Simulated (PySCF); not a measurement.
# Th⁴⁶⁺, Th⁴⁷⁺: ionisation energy in even-tempered 17s12p9d4f3g

Aim: the ionisation energy of thorium from differences of total energies, at each level of theory, and how far each lands from the tabulated value where there is one.

The numbers are computed with PySCF 2.14.0 (unrestricted determinants in a Gaussian basis, no spin-orbit coupling in the energies), except any that are marked as measured or tabulated.

### Step 1. The system

```
Element                                   : thorium (Z = 90)
Basis                                     : an uncontracted even-tempered set (17 s from 5.6 bohr⁻², ratio 2.5; 12 p from 7.3 bohr⁻², ratio 2.5; 9 d from 7.3 bohr⁻², ratio 2.5; 4 f from 35 bohr⁻², ratio 2.7; 3 g from 52 bohr⁻², ratio 2.7)
Hamiltonian                               : no relativity, point nucleus
State 1                                   : Th⁴⁶⁺: [Kr] 4d8, high-spin 3F determinant
State 2                                   : Th⁴⁷⁺: [Kr] 4d7, high-spin 4F determinant
Methods                                   : UHF, LDA, PBE, PBE0, r2SCAN, BHandHLYP, BP86, MP2
Core shells frozen in the correlated runs : outer shells: [Ar] 3d10 (for Th⁴⁶⁺)
```

Outer shells as boxes (Hund's rule):

Th46+ [Kr] 4d8
```
[Kr] core
4d [↑↓][↑↓][↑↓][↑ ][↑ ]
```

Th47+ [Kr] 4d7
```
[Kr] core
4d [↑↓][↑↓][↑ ][↑ ][↑ ]
```

The runs were made by one driver on top of PySCF. The scripts below sum up each run's settings (the driver also hands on starting orbitals that pick excited configurations, and frozen orbitals as a list rather than a count), and the logs come from the driver's own runs. The driver starts from symmetry-adapted Hartree-Fock orbitals, holds the occupation by maximum overlap and uses a logarithmic radial grid for functionals, so a plain start would take other cycles.

The integrals over 153 functions and the set-up took 1.8 s of CPU time.

### Step 2. Th⁴⁶⁺, method by method

**UHF**

input.py

```python
from pyscf import gto, scf, dft, mp, cc
mol = gto.M(atom="Th 0 0 0", charge=46, spin=2, symmetry="D2h",
            basis=gto.etbs([(0, 17, 5.6, 2.5), (1, 12, 7.3, 2.5), (2, 9, 7.3, 2.5), (3, 4, 35, 2.7), (4, 3, 52, 2.7)]))
mf = scf.UHF(mol)
mf.irrep_nelec = {'Ag': (8, 6), 'B1g': (2, 2), 'B2g': (2, 2), 'B3g': (2, 2), 'B1u': (3, 3), 'B2u': (3, 3), 'B3u': (3, 3)}
mf.kernel()
```

What it wrote:

```text
damping factor = 0
level_shift factor = 0
DIIS = <class 'pyscf.scf.diis.CDIIS'>
diis_start_cycle = 1
diis_space = 10
diis_damp = 0
SCF conv_tol = 1e-09
SCF conv_tol_grad = None
number electrons alpha = 23  beta = 21
cycle= 1 E= -22961.3442753876  delta_E= -0.00842  |g|= 0.0511  |ddm|= 0.0273
cycle= 2 E= -22961.3443546643  delta_E= -7.93e-05  |g|= 0.00547  |ddm|= 0.00264
cycle= 3 E= -22961.3443555909  delta_E= -9.27e-07  |g|= 0.000105  |ddm|= 0.000319
cycle= 4 E= -22961.344355591  delta_E= -5.82e-11  |g|= 1.45e-05  |ddm|= 5.29e-06
converged SCF energy = -22961.344355591  <S^2> = 2.0004018  2S+1 = 3.0002678
```

It used 18 s of CPU time after the integrals (shared host).

The occupied shells:

```csv
shell,electrons,mean orbital energy (eV),spread (eV),rms radius (bohr)
1s α,1,-98761.6,0,0.0194
1s β,1,-98761.3,0,0.0194
2s α,1,-18984.2,0,0.0762
2s β,1,-18978.0,0,0.0762
2p α,3,-18402.9,0,0.0653
2p β,3,-18396.7,0,0.0653
3s α,1,-6352.7,0,0.185
3s β,1,-6349.3,0,0.185
3p α,3,-6075.8,0,0.177
3p β,3,-6072.6,0,0.177
3d α,5,-5571.1,2.285,0.154
3d β,5,-5565.2,7.402,0.154
4s α,1,-2908.9,0,0.368
4s β,1,-2895.2,0,0.368
4p α,3,-2778.8,0,0.366
4p β,3,-2761.9,0,0.366
4d α,5,-2545.4,4.294,0.353
4d β,3,-2537.8,0,0.353
```

⟨S²⟩ = 2.000, ⟨L²⟩ = 12.01.

Spin-orbit constants on these orbitals (cm⁻¹; bare nucleus, screened nucleus, mean field): 4d 158400, 140800, 138000. To first order in LS coupling the lowest level has J = 4 and lies 25.7 eV below the centre of the term.

A non-relativistic calculation at this Z misses sizeable relativistic shifts. Spin-orbit coupling is strong in this species (close to jj coupling), so the high-spin LS determinant is a model state, not a physical level.

**LDA**

Changes to input.py:

```diff
@@ -3,3 +3,3 @@
             basis=gto.etbs([(0, 17, 5.6, 2.5), (1, 12, 7.3, 2.5), (2, 9, 7.3, 2.5), (3, 4, 35, 2.7), (4, 3, 52, 2.7)]))
-mf = scf.UHF(mol)
+mf = dft.UKS(mol, xc="LDA,VWN")
 mf.irrep_nelec = {'Ag': (8, 6), 'B1g': (2, 2), 'B2g': (2, 2), 'B3g': (2, 2), 'B1u': (3, 3), 'B2u': (3, 3), 'B3u': (3, 3)}
```

What it wrote:

```text
damping factor = 0
level_shift factor = 0
DIIS = <class 'pyscf.scf.diis.CDIIS'>
diis_start_cycle = 1
diis_space = 10
diis_damp = 0
SCF conv_tol = 1e-09
SCF conv_tol_grad = None
number electrons alpha = 23  beta = 21
XC functionals = LDA,VWN
    P. A. M. Dirac.,  Math. Proc. Cambridge Philos. Soc. 26, 376 (1930)
    F. Bloch.,  Z. Phys. 57, 545 (1929)
    S. H. Vosko, L. Wilk, and M. Nusair.,  Can. J. Phys. 58, 1200 (1980)
cycle= 1 E= -22952.4074970671  delta_E= -0.033  |g|= 0.0662  |ddm|= 0.169
cycle= 2 E= -22952.4075064367  delta_E= -9.37e-06  |g|= 0.00482  |ddm|= 0.00314
cycle= 3 E= -22952.4075064955  delta_E= -5.88e-08  |g|= 0.000218  |ddm|= 0.000171
cycle= 4 E= -22952.4075064957  delta_E= -2.4e-10  |g|= 2.26e-05  |ddm|= 1.43e-05
converged SCF energy = -22952.4075064957  <S^2> = 2.0000197  2S+1 = 3.0000131
```

CPU time 1.7 s on a shared host, the integrals not counted.

**PBE**

input.py

```python
from pyscf import gto, scf, dft, mp, cc
mol = gto.M(atom="Th 0 0 0", charge=46, spin=2, symmetry="D2h",
            basis=gto.etbs([(0, 17, 5.6, 2.5), (1, 12, 7.3, 2.5), (2, 9, 7.3, 2.5), (3, 4, 35, 2.7), (4, 3, 52, 2.7)]))
mf = dft.UKS(mol, xc="PBE")
mf.irrep_nelec = {'Ag': (8, 6), 'B1g': (2, 2), 'B2g': (2, 2), 'B3g': (2, 2), 'B1u': (3, 3), 'B2u': (3, 3), 'B3u': (3, 3)}
mf.kernel()
```

What it wrote:

```text
damping factor = 0
level_shift factor = 0
DIIS = <class 'pyscf.scf.diis.CDIIS'>
diis_start_cycle = 1
diis_space = 10
diis_damp = 0
SCF conv_tol = 1e-09
SCF conv_tol_grad = None
number electrons alpha = 23  beta = 21
XC functionals = PBE
    J. P. Perdew, K. Burke, and M. Ernzerhof.,  Phys. Rev. Lett. 77, 3865 (1996)
    J. P. Perdew, K. Burke, and M. Ernzerhof.,  Phys. Rev. Lett. 78, 1396 (1997)
    J. P. Perdew, K. Burke, and M. Ernzerhof.,  Phys. Rev. Lett. 77, 3865 (1996)
    J. P. Perdew, K. Burke, and M. Ernzerhof.,  Phys. Rev. Lett. 78, 1396 (1997)
cycle= 1 E= -22962.8902170719  delta_E= -0.0201  |g|= 0.0323  |ddm|= 0.116
cycle= 2 E= -22962.8902320912  delta_E= -1.5e-05  |g|= 0.00664  |ddm|= 0.00604
cycle= 3 E= -22962.8902325505  delta_E= -4.59e-07  |g|= 0.000633  |ddm|= 0.000715
cycle= 4 E= -22962.8902325522  delta_E= -1.77e-09  |g|= 6.85e-06  |ddm|= 2.13e-05
cycle= 5 E= -22962.8902325522  delta_E= 2.91e-11  |g|= 8.29e-08  |ddm|= 8.1e-07
converged SCF energy = -22962.8902325522  <S^2> = 2.0000438  2S+1 = 3.0000292
```

It used 2.7 s of CPU time after the integrals (shared host).

**PBE0**

input.py

```python
from pyscf import gto, scf, dft, mp, cc
mol = gto.M(atom="Th 0 0 0", charge=46, spin=2, symmetry="D2h",
            basis=gto.etbs([(0, 17, 5.6, 2.5), (1, 12, 7.3, 2.5), (2, 9, 7.3, 2.5), (3, 4, 35, 2.7), (4, 3, 52, 2.7)]))
mf = dft.UKS(mol, xc="PBE0")
mf.irrep_nelec = {'Ag': (8, 6), 'B1g': (2, 2), 'B2g': (2, 2), 'B3g': (2, 2), 'B1u': (3, 3), 'B2u': (3, 3), 'B3u': (3, 3)}
mf.kernel()
```

What it wrote:

```text
damping factor = 0
level_shift factor = 0
DIIS = <class 'pyscf.scf.diis.CDIIS'>
diis_start_cycle = 1
diis_space = 10
diis_damp = 0
SCF conv_tol = 1e-09
SCF conv_tol_grad = None
number electrons alpha = 23  beta = 21
XC functionals = PBE0
    C. Adamo and V. Barone.,  J. Chem. Phys. 110, 6158 (1999)
    M. Ernzerhof and G. E. Scuseria.,  J. Chem. Phys. 110, 5029 (1999)
cycle= 1 E= -22963.1831710741  delta_E= -0.0124  |g|= 0.0269  |ddm|= 0.0825
cycle= 2 E= -22963.1831810791  delta_E= -1e-05  |g|= 0.00441  |ddm|= 0.00536
cycle= 3 E= -22963.1831812627  delta_E= -1.84e-07  |g|= 0.000546  |ddm|= 0.000416
cycle= 4 E= -22963.1831812643  delta_E= -1.61e-09  |g|= 1.22e-05  |ddm|= 2.83e-05
cycle= 5 E= -22963.1831812644  delta_E= -6.18e-11  |g|= 1.74e-07  |ddm|= 1.64e-06
converged SCF energy = -22963.1831812644  <S^2> = 2.0000994  2S+1 = 3.0000663
```

It used 5.6 s of CPU time after the integrals (shared host).

**r2SCAN**

input.py

```python
from pyscf import gto, scf, dft, mp, cc
mol = gto.M(atom="Th 0 0 0", charge=46, spin=2, symmetry="D2h",
            basis=gto.etbs([(0, 17, 5.6, 2.5), (1, 12, 7.3, 2.5), (2, 9, 7.3, 2.5), (3, 4, 35, 2.7), (4, 3, 52, 2.7)]))
mf = dft.UKS(mol, xc="R2SCAN")
mf.irrep_nelec = {'Ag': (8, 6), 'B1g': (2, 2), 'B2g': (2, 2), 'B3g': (2, 2), 'B1u': (3, 3), 'B2u': (3, 3), 'B3u': (3, 3)}
mf.kernel()
```

What it wrote:

```text
damping factor = 0
level_shift factor = 0
DIIS = <class 'pyscf.scf.diis.CDIIS'>
diis_start_cycle = 1
diis_space = 10
diis_damp = 0
SCF conv_tol = 1e-09
SCF conv_tol_grad = None
number electrons alpha = 23  beta = 21
XC functionals = R2SCAN
    J. W. Furness, A. D. Kaplan, J. Ning, J. P. Perdew, and J. Sun.,  J. Phys. Chem. Lett. 11, 8208-8215 (2020)
    J. W. Furness, A. D. Kaplan, J. Ning, J. P. Perdew, and J. Sun.,  J. Phys. Chem. Lett. 11, 9248-9248 (2020)
    J. W. Furness, A. D. Kaplan, J. Ning, J. P. Perdew, and J. Sun.,  J. Phys. Chem. Lett. 11, 8208-8215 (2020)
    J. W. Furness, A. D. Kaplan, J. Ning, J. P. Perdew, and J. Sun.,  J. Phys. Chem. Lett. 11, 9248-9248 (2020)
cycle= 1 E= -22963.4859429725  delta_E= -0.0114  |g|= 0.0233  |ddm|= 0.0918
cycle= 2 E= -22963.4859462059  delta_E= -3.23e-06  |g|= 0.00229  |ddm|= 0.00135
cycle= 3 E= -22963.4859462296  delta_E= -2.37e-08  |g|= 0.000272  |ddm|= 9.96e-05
cycle= 4 E= -22963.48594623  delta_E= -4.11e-10  |g|= 8.78e-06  |ddm|= 1.55e-05
converged SCF energy = -22963.48594623  <S^2> = 2.0001352  2S+1 = 3.0000901
```

It used 5.4 s of CPU time after the integrals (shared host).

**BHandHLYP**

input.py

```python
from pyscf import gto, scf, dft, mp, cc
mol = gto.M(atom="Th 0 0 0", charge=46, spin=2, symmetry="D2h",
            basis=gto.etbs([(0, 17, 5.6, 2.5), (1, 12, 7.3, 2.5), (2, 9, 7.3, 2.5), (3, 4, 35, 2.7), (4, 3, 52, 2.7)]))
mf = dft.UKS(mol, xc="BHANDHLYP")
mf.irrep_nelec = {'Ag': (8, 6), 'B1g': (2, 2), 'B2g': (2, 2), 'B3g': (2, 2), 'B1u': (3, 3), 'B2u': (3, 3), 'B3u': (3, 3)}
mf.kernel()
```

What it wrote:

```text
damping factor = 0
level_shift factor = 0
DIIS = <class 'pyscf.scf.diis.CDIIS'>
diis_start_cycle = 1
diis_space = 10
diis_damp = 0
SCF conv_tol = 1e-09
SCF conv_tol_grad = None
number electrons alpha = 23  beta = 21
XC functionals = BHANDHLYP
    A. D. Becke.,  J. Chem. Phys. 98, 1372 (1993)
    Defined through Gaussian implementation.
cycle= 1 E= -22964.0052047116  delta_E= -0.00858  |g|= 0.0289  |ddm|= 0.0639
cycle= 2 E= -22964.0052195629  delta_E= -1.49e-05  |g|= 0.00334  |ddm|= 0.00429
cycle= 3 E= -22964.0052196777  delta_E= -1.15e-07  |g|= 0.000542  |ddm|= 0.000214
cycle= 4 E= -22964.0052196797  delta_E= -2.09e-09  |g|= 9.75e-06  |ddm|= 3.36e-05
cycle= 5 E= -22964.0052196798  delta_E= -3.64e-11  |g|= 5.89e-07  |ddm|= 9.68e-07
converged SCF energy = -22964.0052196798  <S^2> = 2.0001765  2S+1 = 3.0001177
```

It used 5 s of CPU time after the integrals (shared host).

**BP86**

input.py

```python
from pyscf import gto, scf, dft, mp, cc
mol = gto.M(atom="Th 0 0 0", charge=46, spin=2, symmetry="D2h",
            basis=gto.etbs([(0, 17, 5.6, 2.5), (1, 12, 7.3, 2.5), (2, 9, 7.3, 2.5), (3, 4, 35, 2.7), (4, 3, 52, 2.7)]))
mf = dft.UKS(mol, xc="B88,P86")
mf.irrep_nelec = {'Ag': (8, 6), 'B1g': (2, 2), 'B2g': (2, 2), 'B3g': (2, 2), 'B1u': (3, 3), 'B2u': (3, 3), 'B3u': (3, 3)}
mf.kernel()
```

What it wrote:

```text
damping factor = 0
level_shift factor = 0
DIIS = <class 'pyscf.scf.diis.CDIIS'>
diis_start_cycle = 1
diis_space = 10
diis_damp = 0
SCF conv_tol = 1e-09
SCF conv_tol_grad = None
number electrons alpha = 23  beta = 21
XC functionals = B88,P86
    A. D. Becke.,  Phys. Rev. A 38, 3098 (1988)
    J. P. Perdew.,  Phys. Rev. B 33, 8822 (1986)
cycle= 1 E= -22965.0165771197  delta_E= -0.0204  |g|= 0.042  |ddm|= 0.109
cycle= 2 E= -22965.0166014005  delta_E= -2.43e-05  |g|= 0.0102  |ddm|= 0.00724
cycle= 3 E= -22965.0166023202  delta_E= -9.2e-07  |g|= 0.000335  |ddm|= 0.000891
cycle= 4 E= -22965.0166023207  delta_E= -4.95e-10  |g|= 1.02e-05  |ddm|= 2.44e-05
converged SCF energy = -22965.0166023207  <S^2> = 2.0000435  2S+1 = 3.000029
```

CPU time 2.3 s on a shared host, the integrals not counted.

**MP2 (outer shells)**

input.py

```python
from pyscf import gto, scf, dft, mp, cc
mol = gto.M(atom="Th 0 0 0", charge=46, spin=2, symmetry="D2h",
            basis=gto.etbs([(0, 17, 5.6, 2.5), (1, 12, 7.3, 2.5), (2, 9, 7.3, 2.5), (3, 4, 35, 2.7), (4, 3, 52, 2.7)]))
mf = scf.UHF(mol)
mf.irrep_nelec = {'Ag': (8, 6), 'B1g': (2, 2), 'B2g': (2, 2), 'B3g': (2, 2), 'B1u': (3, 3), 'B2u': (3, 3), 'B3u': (3, 3)}
mf.kernel()
mp.UMP2(mf, frozen=14).kernel()
```

This step left no log, only its results.

CPU time 2.9 s on a shared host, the integrals not counted.

With 16 electrons correlated, the MP2 correlation energy is -0.32623 hartree (-0.10279 same spin, -0.22344 opposite spin); the SCS form gives -0.30239. Largest pairs of shells: 4d-4d -0.1290, 4p-4d -0.1273, 4p-4p -0.0285, 4s-4d -0.0233, 4s-4p -0.0159.

Radial density 4πr²ρ of Th⁴⁶⁺ at UHF:

```csv
r (bohr),density,spin density
0.000355,0.781,0.000
0.000597,2.11,0.000
0.00100,5.56,0.000
0.00169,13.9,0.000
0.00284,32.0,0.000
0.00478,64.0,0.000
0.00804,102,0.000
0.0135,117,0.004
0.0227,109,0.050
0.0382,148,0.451
0.0643,157,2.165
0.108,149,2.863
0.182,98.8,0.213
0.306,71.9,8.131
0.515,14.5,1.578
0.866,0.0856,0.011
```

(Part 1 of 2 ends here.)
